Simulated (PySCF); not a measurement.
# C4H12Pb (tetramethyllead): levels of theory compared

Wanted: a comparison of 4 runs (BLYP/def2-SVP, PBE/def2-SVP, SVWN5/def2-SVP, revPBE/def2-SVP) of C4H12Pb (tetramethyllead). 

The results are computed with PySCF 2.14.0.

**1. The molecule**

The species is C4H12Pb (17 atoms), meant as a singlet with charge 0. SMILES: `[CH3][Pb]([CH3])([CH3])[CH3]`. The coordinates come from a PBE0-D4/def2-TZVP relaxation.

Bond lengths: C1–Pb2 2.228 Å, Pb2–C3 2.228 Å, Pb2–C4 2.228 Å, Pb2–C5 2.228 Å, C1–H6 1.090 Å, C1–H7 1.090 Å, C1–H8 1.090 Å, C3–H9 1.090 Å, C3–H10 1.090 Å, C3–H11 1.090 Å, C4–H12 1.090 Å, C4–H13 1.090 Å, C4–H14 1.090 Å, C5–H15 1.090 Å, C5–H16 1.090 Å, C5–H17 1.090 Å. Some angles: C1–Pb2–C3 109.5°, C1–Pb2–C4 109.5°, C1–Pb2–C5 109.5°, C3–Pb2–C4 109.5°, C3–Pb2–C5 109.5°, C4–Pb2–C5 109.5°, Pb2–C1–H6 109.4°, Pb2–C1–H7 109.5°, Pb2–C1–H8 109.5°, Pb2–C3–H9 109.5°.

**2. A single-point energy at BLYP/def2-SVP (core potential) (run 1)**

geometry.xyz reads:

```xyz
17

C     -1.175880     0.767040     1.730200
Pb     0.000020    -0.000030    -0.000010
C      2.167090     0.386830     0.344800
C     -0.337970    -2.191920    -0.214760
C     -0.653240     1.038030    -1.860240
H     -1.004220     1.837520     1.839470
H     -0.861690     0.253840     2.638610
H     -2.236200     0.584600     1.557740
H      2.332130     1.458770     0.449770
H      2.741800     0.011640    -0.501520
H      2.486050    -0.120950     1.254600
H     -1.398030    -2.381010    -0.381610
H     -0.016830    -2.699330     0.694470
H      0.235880    -2.566240    -1.062050
H     -0.075820     0.665170    -2.705740
H     -1.712250     0.845840    -2.030150
H     -0.490850     2.110210    -1.753600
```

input.py reads:

```python
from pyscf import gto, dft

mol = gto.M(
    atom='geometry.xyz',
    charge=0,
    spin=0,
    verbose=3,
    max_memory=1860,
    basis='def2-svp',
    ecp={'Pb': 'def2-svp'},
)

calc0 = dft.RKS(mol)
calc0.xc = 'blyp'
calc0.grids.level = 5
calc0.conv_tol = 1e-10
calc0.kernel()
if not calc0.converged:
    calc0 = calc0.newton().run(calc0.mo_coeff, calc0.mo_occ)

e_final = calc0.e_tot
print('E = %.10f Eh' % e_final)
```

Launch:

```bash
$ OMP_NUM_THREADS=1 python input.py
```

Standard output:

```text
converged SCF energy = -352.181360497561
E = -352.1813604976 Eh
```

Run time: 65 s. Hardware: 1 thread of Intel Xeon at 2.70GHz, shared host; peak memory 0.94 GiB.

**3. The energy at PBE/def2-SVP (core potential) (run 2)**

mol.xyz reads:

```xyz
17
C4H12Pb
C     -1.175880     0.767040     1.730200
Pb     0.000020    -0.000030    -0.000010
C      2.167090     0.386830     0.344800
C     -0.337970    -2.191920    -0.214760
C     -0.653240     1.038030    -1.860240
H     -1.004220     1.837520     1.839470
H     -0.861690     0.253840     2.638610
H     -2.236200     0.584600     1.557740
H      2.332130     1.458770     0.449770
H      2.741800     0.011640    -0.501520
H      2.486050    -0.120950     1.254600
H     -1.398030    -2.381010    -0.381610
H     -0.016830    -2.699330     0.694470
H      0.235880    -2.566240    -1.062050
H     -0.075820     0.665170    -2.705740
H     -1.712250     0.845840    -2.030150
H     -0.490850     2.110210    -1.753600
```

calc.py reads:

```python
from pyscf import gto, dft

mol = gto.Mole()
mol.atom = 'mol.xyz'
mol.verbose = 3
mol.basis = 'def2-svp'
mol.ecp = {'Pb': 'def2-svp'}
mol.max_memory = 1860
mol.spin = 0
mol.build()

mf = dft.RKS(mol, xc='pbe')
mf.grids.level = 5
mf.conv_tol = 1e-10
mf.kernel()
if not mf.converged:
    mf = mf.newton().run(mf.mo_coeff, mf.mo_occ)

etot = mf.e_tot
print('Final energy', etot)
```

Launch:

```bash
$ OMP_NUM_THREADS=1 python calc.py
```

Standard output:

```text
converged SCF energy = -352.123912947426
Final energy -352.12391294742554
```

It took 78 s on 1 thread of Intel Xeon at 2.70GHz, shared host; peak memory 0.94 GiB.

**4. The energy at SVWN5/def2-SVP (core potential) (run 3)**

calc.py reads:

```python
from pyscf import gto, dft

system = gto.M(
    atom='''
C       -1.175880       0.767040       1.730200
Pb       0.000020      -0.000030      -0.000010
C        2.167090       0.386830       0.344800
C       -0.337970      -2.191920      -0.214760
C       -0.653240       1.038030      -1.860240
H       -1.004220       1.837520       1.839470
H       -0.861690       0.253840       2.638610
H       -2.236200       0.584600       1.557740
H        2.332130       1.458770       0.449770
H        2.741800       0.011640      -0.501520
H        2.486050      -0.120950       1.254600
H       -1.398030      -2.381010      -0.381610
H       -0.016830      -2.699330       0.694470
H        0.235880      -2.566240      -1.062050
H       -0.075820       0.665170      -2.705740
H       -1.712250       0.845840      -2.030150
H       -0.490850       2.110210      -1.753600
''',
    basis='def2-svp',
    spin=0,
    max_memory=1860,
    charge=0,
    verbose=3,
    ecp={'Pb': 'def2-svp'},
)

myscf = dft.RKS(system, xc='svwn')
myscf.conv_tol = 1e-10
myscf.grids.level = 5
myscf.kernel()
if not myscf.converged:
    myscf = myscf.newton().run(myscf.mo_coeff, myscf.mo_occ)

etot = myscf.e_tot
print('E = %.10f Eh' % etot)
```

Launch:

```bash
$ OMP_NUM_THREADS=1 python calc.py
```

Standard output:

```text
converged SCF energy = -350.532254198416
E = -350.5322541984 Eh
```

It took 43 s on 1 thread of Intel Xeon at 2.70GHz, shared host; peak memory 0.7 GiB.

**5. The energy at revPBE/def2-SVP (core potential) (run 4)**

geometry.xyz: that of step 2 with these lines changed.

```diff
@@ -1,3 +1,3 @@
 17
-
+C4H12Pb
 C     -1.175880     0.767040     1.730200
```

input.py reads:

```python
# tetramethyllead
from pyscf import gto, dft

mol = gto.M(
    atom='geometry.xyz',
    basis='def2-svp',
    ecp={'Pb': 'def2-svp'},
    verbose=3,
    spin=0,
    max_memory=1860,
)

mf = dft.RKS(mol)
mf.xc = 'revpbe'
mf.grids.level = 5
mf.conv_tol = 1e-10
mf.kernel()
if not mf.converged:
    mf = mf.newton().run(mf.mo_coeff, mf.mo_occ)

etot = mf.e_tot
print('E = %.10f Eh' % etot)
```

Launch:

```bash
$ OMP_NUM_THREADS=1 python input.py
```

Standard output:

```text
converged SCF energy = -352.363540375095
E = -352.3635403751 Eh
```

Wall time 64 s (1 thread of Intel Xeon at 2.70GHz, shared host); peak memory 0.94 GiB.

**6. The series**

| run | level | energy (Eh) | dipole moment (D) | HOMO energy (eV) | LUMO energy (eV) | wall time |
| --- | --- | --- | --- | --- | --- | --- |
| 1 | BLYP/def2-SVP (core potential) | -352.181360 | 0.00 | -5.93 | -0.30 | 65 s |
| 2 | PBE/def2-SVP (core potential) | -352.123913 | 0.00 | -6.13 | -0.36 | 78 s |
| 3 | SVWN5/def2-SVP (core potential) | -350.532254 | 0.00 | -6.27 | -0.51 | 43 s |
| 4 | revPBE/def2-SVP (core potential) | -352.363540 | 0.00 | -6.08 | -0.29 | 64 s |

**7. What came out**

| quantity | value |
| --- | --- |
| run 4: total energy | -352.36354 Eh |
| run 4: dipole moment | 0.00 D |
| run 4: HOMO energy | -6.08 eV |
| run 4: LUMO energy | -0.29 eV |
| run 4: HOMO–LUMO gap | 5.79 eV |

The HOMO–LUMO gap runs from 5.63 eV (BLYP/def2-SVP) to 5.79 eV (revPBE/def2-SVP). Totals of different functionals can't be ranked against each other. All runs together took 4.2 min, the longest 78 s.
